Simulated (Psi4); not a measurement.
**BNH2Cl2 (SMILES NB(Cl)Cl): M06-L/def2-SVPD**

Aim: the vertical singlet–triplet gap of BNH2Cl2 at M06-L/def2-SVPD, from 2 runs. 

The calculation is run with Psi4 1.11.

5 further runs of the same task are left out: 1 that didn't finish, 4 set aside as unsound or not needed.

## Step 1: The molecule

BNH2Cl2 has 6 atoms, charge 0, and is taken as a singlet. SMILES: `NB(Cl)Cl`. The coordinates come from a PBE0-D4/def2-TZVP relaxation.

Bond lengths: N1–B2 1.384 Å, B2–Cl3 1.761 Å, B2–Cl4 1.761 Å, N1–H5 1.005 Å, N1–H6 1.005 Å. Angles: N1–B2–Cl3 120.3°, N1–B2–Cl4 120.3°, Cl3–B2–Cl4 119.5°, B2–N1–H5 122.3°, B2–N1–H6 122.3°, H5–N1–H6 115.3°.

## Step 2: Energy and gradient at M06-L/def2-SVPD

The input, calc.in:

```
memory 1.6 GB

molecule geom {
  0 1
  N
  B 1 1.383816
  Cl 2 1.761108 1 120.27403
  Cl 2 1.761152 1 120.26972 3 179.99817
  H 1 1.005085 2 122.32673 3 -179.99798
  H 1 1.005147 5 115.34809 2 -179.99612
  symmetry c1
}

set {
  basis def2-SVPD
  puream true
  e_convergence 1e-09
  d_convergence 1e-08
  scf_type pk
  dft_radial_points 99
  dft_spherical_points 590
}

e, wfn = gradient("m06-l", return_wfn=True)
oeprop(wfn, "DIPOLE", "WIBERG_LOWDIN_INDICES", "LOWDIN_CHARGES", title="M06-L")
```

Started as:

```bash
$ psi4 calc.in calc.out -n 1
```

calc.out:

```text
[...]
  Running in c1 symmetry.
[...]
  Nuclear repulsion =  182.134364332155855
[...]
  Multiplicity = 1
[...]
  Nalpha       = 24
  Nbeta        = 24
[...]
    Number of basis functions: 110
[...]
   @RKS iter   1: -1000.74251241282002    4.06014e-02   7.01129e-03 ADIIS/DIIS
[...]
   @RKS iter  11: -1001.01462910438408   -1.96678e-11   5.07795e-09 DIIS
[...]
    Orbital Energies [Eh]
    ---------------------
    Doubly Occupied:
       1A   -101.148067     2A   -101.148024     3A    -14.207321
       4A     -9.414853     5A     -9.414842     6A     -7.125513
       7A     -7.125499     8A     -7.118937     9A     -7.118928
      10A     -7.117706    11A     -7.117695    12A     -6.743109
      13A     -0.867597    14A     -0.806547    15A     -0.786820
      16A     -0.508184    17A     -0.505761    18A     -0.427598
      19A     -0.380187    20A     -0.358694    21A     -0.309294
      22A     -0.301804    23A     -0.285354    24A     -0.278070
[...]
  @RKS Final Energy: -1001.01462910438408
   => Energetics <=
    Nuclear Repulsion Energy =            182.1343643321558545
    One-Electron Energy =               -1741.8783612489723964
    Two-Electron Energy =                 627.0241428653558842
    DFT Exchange-Correlation Energy =     -68.2947750529234270
    Empirical Dispersion Energy =           0.0000000000000000
    VV10 Nonlocal Energy =                  0.0000000000000000
    Total Energy =                      -1001.0146291043840847
[...]
  -Total Gradient:
     Atom            X                  Y                   Z
    ------   -----------------  -----------------  -----------------
       1       -0.000000262372     0.000052630719    -0.002478242614
       2       -0.000002364266    -0.000015946532     0.000350077527
       3        0.000000706720     0.003332934686    -0.001751190970
       4        0.000000993715    -0.003320423663    -0.001746128526
       5        0.000000118554    -0.002621479008     0.002785131234
       6        0.000000821922     0.002572302222     0.002754865387
[...]
 Multipole Moments:
 ------------------------------------------------------------------------------------
     Multipole            Electronic (a.u.)      Nuclear  (a.u.)        Total (a.u.)
 ------------------------------------------------------------------------------------
 L = 1.  Multiply by 2.5417464519 to convert [e a0] to [Debye]
 Dipole X            :         -0.0000113            0.0000298            0.0000185
 Dipole Y            :         -0.0000182           -0.0001248           -0.0001430
 Dipole Z            :          3.7387155           -4.8582065           -1.1194910
 Magnitude           :                                                    1.1194910
[...]
```

Wall time 36 s (1 thread of Intel Xeon 6975P-C (Granite Rapids), shared host); peak memory 0.53 GiB.

## Step 3: The triplet: the energy at UM06-L/def2-SVPD

The input, bcl2h2n.in:

```
memory 1600 mb

molecule m {
  0 3
  N      0.479500     0.537500     0.353200
  B     -0.329000    -0.400500    -0.264400
  Cl    -2.038200    -0.065500    -0.525000
  Cl     0.342900    -1.939100    -0.796300
  H      1.458300     0.378700     0.517300
  H      0.128700     1.425000     0.668800
  symmetry c1
  no_reorient
  no_com
}

set basis def2-SVPD
set reference uks
set puream true
set e_convergence 1e-09
set d_convergence 1e-08
set scf_type pk
set dft_radial_points 99
set dft_spherical_points 590
set maxiter 200

e, wfn = energy('m06-l', return_wfn=True)
```

Started as:

```bash
$ psi4 -i bcl2h2n.in -o bcl2h2n.out -n 1
```

bcl2h2n.out:

```text
[...]
  Running in c1 symmetry.
[...]
  Nuclear repulsion =  182.134356758562689
[...]
  Multiplicity = 3
[...]
  Nalpha       = 25
  Nbeta        = 23
[...]
    Number of basis functions: 110
[...]
   @UKS iter   1: -1000.34937726495298    4.33736e-01   8.15692e-03 DIIS/ADIIS
[...]
   @UKS iter  14: -1000.77964137944662   -5.16138e-11   6.05736e-09 DIIS
[...]
   @S^2 Observed:                2.008118606E+00
[...]
    Orbital Energies [Eh]
    ---------------------
    Alpha Occupied:
       1A   -101.142958     2A   -101.142917     3A    -14.292638
       4A     -9.407556     5A     -9.407550     6A     -7.117038
       7A     -7.117028     8A     -7.114601     9A     -7.114598
      10A     -7.110547    11A     -7.110540    12A     -6.660267
      13A     -0.938164    14A     -0.801432    15A     -0.776669
      16A     -0.564667    17A     -0.548404    18A     -0.419229
      19A     -0.408431    20A     -0.369287    21A     -0.319134
      22A     -0.304996    23A     -0.296387    24A     -0.277887
      25A     -0.046027
    Alpha Virtual:
[...]
  @UKS Final Energy: -1000.77964137944662
   => Energetics <=
    Nuclear Repulsion Energy =            182.1343567585626886
    One-Electron Energy =               -1741.6916311935935937
    Two-Electron Energy =                 627.0538968023396365
    DFT Exchange-Correlation Energy =     -68.2762637467553901
    Empirical Dispersion Energy =           0.0000000000000000
    VV10 Nonlocal Energy =                  0.0000000000000000
    Total Energy =                      -1000.7796413794466162
[...]
 Multipole Moments:
 ------------------------------------------------------------------------------------
     Multipole            Electronic (a.u.)      Nuclear  (a.u.)        Total (a.u.)
 ------------------------------------------------------------------------------------
 L = 1.  Multiply by 2.5417464519 to convert [e a0] to [Debye]
 Dipole X            :         49.3483860          -48.2288343            1.1195517
 Dipole Y            :         58.9630241          -57.6640479            1.2989763
 Dipole Z            :         38.8870971          -38.0318721            0.8552250
 Magnitude           :                                                    1.9162842
[...]
```

Run time: 59 s. Hardware: 1 thread of Intel Xeon 6975P-C (Granite Rapids), shared host; peak memory 0.54 GiB.

## Step 4: What came out

At M06-L/def2-SVPD:

| quantity | value |
| --- | --- |
| singlet: total energy | -1001.01463 Eh |
| singlet: dipole moment | 2.85 D |
| singlet: HOMO energy | -7.57 eV |
| singlet: LUMO energy | -0.62 eV |
| singlet: HOMO–LUMO gap | 6.95 eV |
| singlet: largest force on an atom | 0.197 eV/Å |
| triplet: total energy | -1000.77964 Eh |
| triplet: dipole moment | 4.87 D |
| triplet: HOMO energy (highest over α and β) | -1.25 eV |
| triplet: ⟨S²⟩ | 2.008 |
| vertical energy of the triplet above the singlet | 6.394 eV |

**Reading.** At this shape the triplet lies 6.39 eV (147 kcal/mol) above the singlet.
